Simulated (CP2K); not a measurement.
# PM6 run of CH2I2 (diiodomethane), part 2 of 2

CP2K 2026.2. Earlier steps stand in the parts before.

## Step 3: The triplet

Contents of molecule.xyz:

```xyz
5

I     -0.649400    -0.998600     1.624400
C     -0.133200     0.090700    -0.122200
I      1.923900     0.045000    -0.642100
H     -0.403500     1.126400     0.047700
H     -0.688000    -0.337100    -0.949100
```

Contents of job.inp:

```
&FORCE_EVAL
    METHOD QS
    &DFT
        CHARGE 0
        MULTIPLICITY 3
        UNRESTRICTED_KOHN_SHAM T
        &QS
            METHOD PM6
            EPS_DEFAULT 1.0E-10
            &SE
                &COULOMB
                    CUTOFF [angstrom] 50
                    RC_RANGE [angstrom] 0
                &END COULOMB
                &EXCHANGE
                    CUTOFF [angstrom] 50
                    RC_RANGE [angstrom] 0
                &END EXCHANGE
            &END SE
        &END QS
        &POISSON
            PERIODIC NONE
            POISSON_SOLVER ANALYTIC
        &END POISSON
        &SCF
            SCF_GUESS ATOMIC
            EPS_SCF 1.0E-06
            MAX_SCF 50
            &OT ON
                MINIMIZER CG
                PRECONDITIONER FULL_ALL
            &END OT
            &OUTER_SCF
                EPS_SCF 1.0E-06
                MAX_SCF 8
            &END OUTER_SCF
        &END SCF
        &PRINT
            &MOMENTS
                PERIODIC F
                REFERENCE COM
                MAX_MOMENT 1
            &END MOMENTS
            &MO_CUBES
                NLUMO 3
                NHOMO -1
                WRITE_CUBE F
            &END MO_CUBES
            &HIRSHFELD OFF
            &END HIRSHFELD
        &END PRINT
    &END DFT
    &SUBSYS
        &CELL
            ABC [angstrom] 14.6 14.1 14.6
            PERIODIC NONE
        &END CELL
        &TOPOLOGY
            COORD_FILE_NAME molecule.xyz
            COORD_FILE_FORMAT XYZ
            &CENTER_COORDINATES
            &END CENTER_COORDINATES
        &END TOPOLOGY
    &END SUBSYS
&END FORCE_EVAL
&GLOBAL
    PROJECT_NAME job
    RUN_TYPE ENERGY
    PRINT_LEVEL MEDIUM
&END GLOBAL
```

Command:

```
OMP_NUM_THREADS=1 cp2k.psmp -i job.inp -o job.out
```

The log of the run:

```text
CP2K| version string:                                       CP2K version 2026.2
 CP2K| Input file name                                                   job.inp

 GLOBAL| Basis set file name                                           BASIS_SET
 GLOBAL| Potential file name                                           POTENTIAL
 GLOBAL| Coordinate file name                                       molecule.xyz
 GLOBAL| Method name                                                        CP2K
 GLOBAL| Project name                                                        job
 GLOBAL| Run type                                                         ENERGY
 GLOBAL| FFT library                                                       FFTW3
 GLOBAL| Diagonalization library                                       ScaLAPACK
 GLOBAL| Global print level                                               MEDIUM
 GLOBAL| Total number of message passing processes                             1
 GLOBAL| Number of threads for this process                                    1
 GLOBAL| CPU model name                                                  UNKNOWN

 CELL| Volume [angstrom^3]:                                          3005.556000
 CELL| Vector a [angstrom]:      14.600     0.000     0.000   |a| =    14.600000
 CELL| Vector b [angstrom]:       0.000    14.100     0.000   |b| =    14.100000
 CELL| Vector c [angstrom]:       0.000     0.000    14.600   |c| =    14.600000
 CELL| Angle (b,c), alpha [degree]:                                    90.000000
 CELL| Angle (a,c), beta  [degree]:                                    90.000000
 CELL| Angle (a,b), gamma [degree]:                                    90.000000
 CELL| Numerically orthorhombic:                                             YES
 CELL| Periodicity                                                          NONE

 GENERATE|  Preliminary Number of Bonds generated:                             0
 GENERATE|  Achieved consistency in connectivity generation.

                                   2008 - 2015

 SEMIEMPIRICAL|                             Coulomb Integral cutoff/taper values
 SEMIEMPIRICAL| Cutoff [a.u.]                                             94.486
 SEMIEMPIRICAL| Taper  [a.u.]                                             94.486
 SEMIEMPIRICAL| Range  [a.u.]                                              0.000

 SEMIEMPIRICAL|                            Exchange Integral cutoff/taper values
 SEMIEMPIRICAL| Cutoff [a.u.]                                             94.486
 SEMIEMPIRICAL| Taper  [a.u.]                                             94.486
 SEMIEMPIRICAL| Range  [a.u.]                                              0.000

 ATOMIC KIND INFORMATION

  1. Atomic kind: I                                     Number of atoms:       2

     Orbital Basis Set                                             Iodine_STO-6G

       Number of orbital shell sets:                                           3
       Number of orbital shells:                                               3
       Number of primitive Cartesian functions:                               18
       Number of Cartesian basis functions:                                   10
       Number of spherical basis functions:                                    9
       Norm type:                                                              2

     AE Potential information for                                         Iodine
       Gaussian exponent of the core charge distribution:               1.130646
       Electronic configuration (s p d ...):                       2   5   0   0

  2. Atomic kind: C                                     Number of atoms:       1

     Orbital Basis Set                                             Carbon_STO-6G

       Number of orbital shell sets:                                           2
       Number of orbital shells:                                               2
       Number of primitive Cartesian functions:                               12
       Number of Cartesian basis functions:                                    4
       Number of spherical basis functions:                                    4
       Norm type:                                                              2

     AE Potential information for                                         Carbon
       Gaussian exponent of the core charge distribution:               3.373250
       Electronic configuration (s p d ...):                       2   2   0   0

  3. Atomic kind: H                                     Number of atoms:       2

     Orbital Basis Set                                           Hydrogen_STO-6G

       Number of orbital shell sets:                                           1
       Number of orbital shells:                                               1
       Number of primitive Cartesian functions:                                6
       Number of Cartesian basis functions:                                    1
       Number of spherical basis functions:                                    1
       Norm type:                                                              2

     AE Potential information for                                       Hydrogen
       Gaussian exponent of the core charge distribution:              12.500000
       Electronic configuration (s p d ...):                       1   0   0   0

 MOLECULE KIND INFORMATION

 All atoms are their own molecule, skipping detailed information

 TOTAL NUMBERS AND MAXIMUM NUMBERS

  Total number of            - Atomic kinds:                                   3
                             - Atoms:                                          5
                             - Shell sets:                                    10
                             - Shells:                                        10
                             - Primitive Cartesian functions:                 60
                             - Cartesian basis functions:                     26
                             - Spherical basis functions:                     24

  Maximum angular momentum of the orbital basis functions:                     2

 MODULE QUICKSTEP: ATOMIC COORDINATES IN ANGSTROM

   Atom Kind Element         X             Y             Z       Z(eff)     Mass
      1    1 I    53      6.032650      5.987500      8.586750   7.0000 126.9045
      2    2 C     6      6.548850      7.076800      6.840150   4.0000  12.0107
      3    1 I    53      8.605950      7.031100      6.320250   7.0000 126.9045
      4    3 H     1      6.278550      8.112500      7.010050   1.0000   1.0079
      5    3 H     1      5.994050      6.649000      6.013250   1.0000   1.0079

 SCF PARAMETERS         Density guess:                                    ATOMIC
                        --------------------------------------------------------
                        max_scf:                                              50
                        max_scf_history:                                       0
                        max_diis:                                              4
                        --------------------------------------------------------
                        eps_scf:                                        1.00E-06
                        eps_scf_history:                                0.00E+00
                        eps_diis:                                       0.00E+00
                        eps_eigval:                                     1.00E-05
                        --------------------------------------------------------
                        level_shift [a.u.]:                             0.000000
                        --------------------------------------------------------
                        Outer loop SCF in use
                        No variables optimised in outer loop
                        eps_scf                                         1.00E-06
                        max_scf                                                8
                        No outer loop optimization
                        step_size                                       5.00E-01

 PW_GRID| Information for grid number                                          1
 PW_GRID| Cutoff [a.u.]                                                      1.0
 PW_GRID| spherical cutoff:                                                   NO
 PW_GRID|   Bounds   1             -7       7                Points:          15
 PW_GRID|   Bounds   2             -6       5                Points:          12
 PW_GRID|   Bounds   3             -7       7                Points:          15
 PW_GRID| Volume element (a.u.^3)   7.512         Volume (a.u.^3)     20282.4975
 PW_GRID| Grid span                                                    FULLSPACE

 POISSON| Solver                                                        ANALYTIC
 POISSON| Periodicity                                                       NONE

 Extrapolation method: initial_guess

 Spin 1

 Number of electrons:                                                         11
 Number of occupied orbitals:                                                 11
 Number of molecular orbitals:                                                11

 Spin 2

 Number of electrons:                                                          9
 Number of occupied orbitals:                                                  9
 Number of molecular orbitals:                                                 9

 Number of orbital functions:                                                 24
 Number of independent orbital functions:                                     24

 SCF WAVEFUNCTION OPTIMIZATION

  ----------------------------------- OT ---------------------------------------
  Minimizer      : CG                  : conjugate gradient
  Preconditioner : FULL_ALL            : diagonalization, state selective
  Precond_solver : DEFAULT
  Line search    : 2PNT                : 2 energies, one gradient
  stepsize       :    0.15000000                  energy_gap     :    0.08000000
  eps_taylor     :   0.10000E-15                  max_taylor     :             4
  ----------------------------------- OT ---------------------------------------

  Step     Update method      Time    Convergence         Total energy    Change
  ------------------------------------------------------------------------------
     1 OT CG       0.15E+00    0.0     0.17482207       -21.4094715243 -2.14E+01
     - OT LS       0.21E+00    0.0                      -22.8148226233
     2 OT CG       0.21E+00    0.0     0.07020954       -22.8615101913 -1.45E+00
     - OT LS       0.36E+00    0.0                      -23.1792477999
     3 OT CG       0.36E+00    0.0     0.08824418       -23.1138391619 -2.52E-01
     - OT LS       0.59E-01    0.0                      -22.1700022132
     4 OT CG       0.59E-01    0.0     0.08841516       -23.1479450294 -3.41E-02
     - OT LS       0.17E+00    0.0                      -23.3303227484
     5 OT CG       0.17E+00    0.0     0.04094558       -23.4575677687 -3.10E-01
     - OT LS       0.30E+00    0.0                      -23.5539374671
[... 85 lines of this table left out ...]
     - OT LS       0.34E+00    0.0                      -23.7141577819
    49 OT CG       0.34E+00    0.0     0.00074787       -23.7141593989 -4.30E-05
     - OT LS       0.23E+00    0.0                      -23.7141838057
    50 OT CG       0.23E+00    0.0     0.00070332       -23.7141907045 -3.13E-05

  Leaving inner SCF loop after reaching    50 steps.

  Core-core repulsion energy [eV]:                            713.31768754418135
  Core Hamiltonian energy [eV]:                             -1043.63336346531742
  Two-electron integral energy [eV]:                         -629.96054037208046
  Electronic energy [eV]:                                   -1358.61363365135753

  Total energy [eV]:                                         -645.29594610717641

  Atomic reference energy [eV]:                               648.09521346689735
  Heat of formation [kcal/mol]:                                64.55264395761286

  outer SCF iter =    1 RMS gradient =   0.70E-03 energy =        -23.7141907045

  ----------------------------------- OT ---------------------------------------
  Minimizer      : CG                  : conjugate gradient
  Preconditioner : FULL_ALL            : diagonalization, state selective
  Precond_solver : DEFAULT
  Line search    : 2PNT                : 2 energies, one gradient
  stepsize       :    0.15000000                  energy_gap     :    0.08000000
  eps_taylor     :   0.10000E-15                  max_taylor     :             4
  ----------------------------------- OT ---------------------------------------

  Step     Update method      Time    Convergence         Total energy    Change
  ------------------------------------------------------------------------------
     1 OT CG       0.15E+00    0.0     0.00078665       -23.7142259531 -3.52E-05
     - OT LS       0.60E+00    0.0                      -23.7142673165
     2 OT CG       0.60E+00    0.0     0.00041923       -23.7143531030 -1.27E-04
     - OT LS       0.24E+01    0.0                      -23.7143973959
     3 OT CG       0.24E+01    0.0     0.00033827       -23.7144543205 -1.01E-04
     - OT LS       0.15E+01    0.0                      -23.7144819822
     4 OT CG       0.15E+01    0.0     0.00023384       -23.7144960561 -4.17E-05
     - OT LS       0.13E+01    0.0                      -23.7145126016
     5 OT CG       0.13E+01    0.0     0.00021042       -23.7145130943 -1.70E-05
     - OT LS       0.21E+01    0.0                      -23.7145320792
[... 17 lines of this table left out ...]
     - OT LS       0.11E+01    0.0                      -23.7145907554
    15 OT CG       0.11E+01    0.0     0.00000116       -23.7145907554 -1.42E-09
     - OT LS       0.11E+01    0.0                      -23.7145907558
    16 OT CG       0.11E+01    0.0     0.00000064       -23.7145907558 -3.70E-10

  *** SCF run converged in    16 steps ***

  Core-core repulsion energy [eV]:                            713.31768754418135
  Core Hamiltonian energy [eV]:                             -1043.62678541730702
  Two-electron integral energy [eV]:                         -629.99546836579771
  Electronic energy [eV]:                                   -1358.62451960020576

  Total energy [eV]:                                         -645.30683205602452

  Atomic reference energy [eV]:                               648.09521346689735
  Heat of formation [kcal/mol]:                                64.30160799361559

  outer SCF iter =    2 RMS gradient =   0.64E-06 energy =        -23.7145907558
  outer SCF loop converged in   2 iterations or  130 steps

 POPULATION ANALYSIS

 # Atom  Element  Kind  Atomic population (alpha,beta)   Net charge  Spin moment
      1     I        1           4.000487     2.742290     0.257224     1.258197
      3     I        1           3.573720     3.502488    -0.076207     0.071232
      2     C        2           2.628440     1.919339    -0.547779     0.709101
      4     H        3           0.398678     0.417938     0.183384    -0.019260
      5     H        3           0.398675     0.417945     0.183379    -0.019270
 # Total charge and spin        11.000000     9.000000     0.000000

 SE_DIPOLE| Dipole type                                             non-periodic
 SE_DIPOLE| Moment [a.u.]           0.61280977       0.20360095      -0.47384198
 SE_DIPOLE| Moment [Debye]          1.55760693       0.51750195      -1.20438608
 SE_DIPOLE| Derivative [a.u.]       0.00000000       0.00000000       0.00000000

 *** WARNING in qs_scf_post_se.F:140 :: Printing of MO cube files not ***
 *** implemented for Semi-Empirical method.                           ***

 ENERGY| Total FORCE_EVAL ( QS ) energy [hartree]            -23.714590755756241

 MEMORY| Estimated peak process memory [MiB]                                 140

 -------------------------------------------------------------------------------
 ----                             MULTIGRID INFO                            ----
 -------------------------------------------------------------------------------
 total grid count     :          1332              cutoff [a.u.]            1.00

 -------------------------------------------------------------------------------
 -                                                                             -
 -                                T I M I N G                                  -
 -                                                                             -
 -------------------------------------------------------------------------------
 SUBROUTINE                       CALLS  ASD         SELF TIME        TOTAL TIME
                                MAXIMUM       AVERAGE  MAXIMUM  AVERAGE  MAXIMUM
 CP2K                                 1  1.0    0.003    0.003    1.284    1.284
 qs_energies                          1  2.0    0.000    0.000    1.276    1.276
 scf_env_do_scf                       1  3.0    0.000    0.000    1.272    1.272
 scf_env_do_scf_inner_loop          130  4.0    0.007    0.007    1.254    1.254
 qs_scf_new_mos                     130  5.0    0.001    0.001    1.133    1.133
 qs_scf_loop_do_ot                  130  6.0    0.001    0.001    1.132    1.132
 ot_scf_mini                        130  7.0    0.001    0.001    1.057    1.057
 dbcsr_multiply_generic            3742 10.1    0.061    0.061    0.988    0.988
 ot_mini                            130  8.0    0.001    0.001    0.566    0.566
 qs_ot_get_derivative               132  9.0    0.000    0.000    0.474    0.474
 make_m2s                          7484 11.1    0.029    0.029    0.411    0.411
 qs_ot_get_p                        264  8.0    0.001    0.001    0.350    0.350
 qs_ot_get_derivative_diag          108 10.0    0.001    0.001    0.294    0.294
 multiply_cannon                   3742 11.1    0.168    0.168    0.274    0.274
 make_images                       7484 12.1    0.078    0.078    0.217    0.217
 -------------------------------------------------------------------------------

 -------------------------------------------------------------------------------
```

It took 1.5 s on 1 thread of Arm Neoverse V1, shared host.

## Step 4: What came out

This closing draws on all 2 parts.

At PM6:

| quantity | value |
| --- | --- |
| singlet: total energy | -23.76946 Eh |
| singlet: dipole moment | 0.90 D |
| singlet: heat of formation | 29.9 kcal/mol |
| triplet: total energy | -23.71459 Eh |
| triplet: dipole moment | 2.04 D |
| triplet: heat of formation | 64.3 kcal/mol |
| vertical energy of the triplet above the singlet | 1.493 eV |

At this shape the triplet lies 1.49 eV (144 kJ/mol) above the singlet.
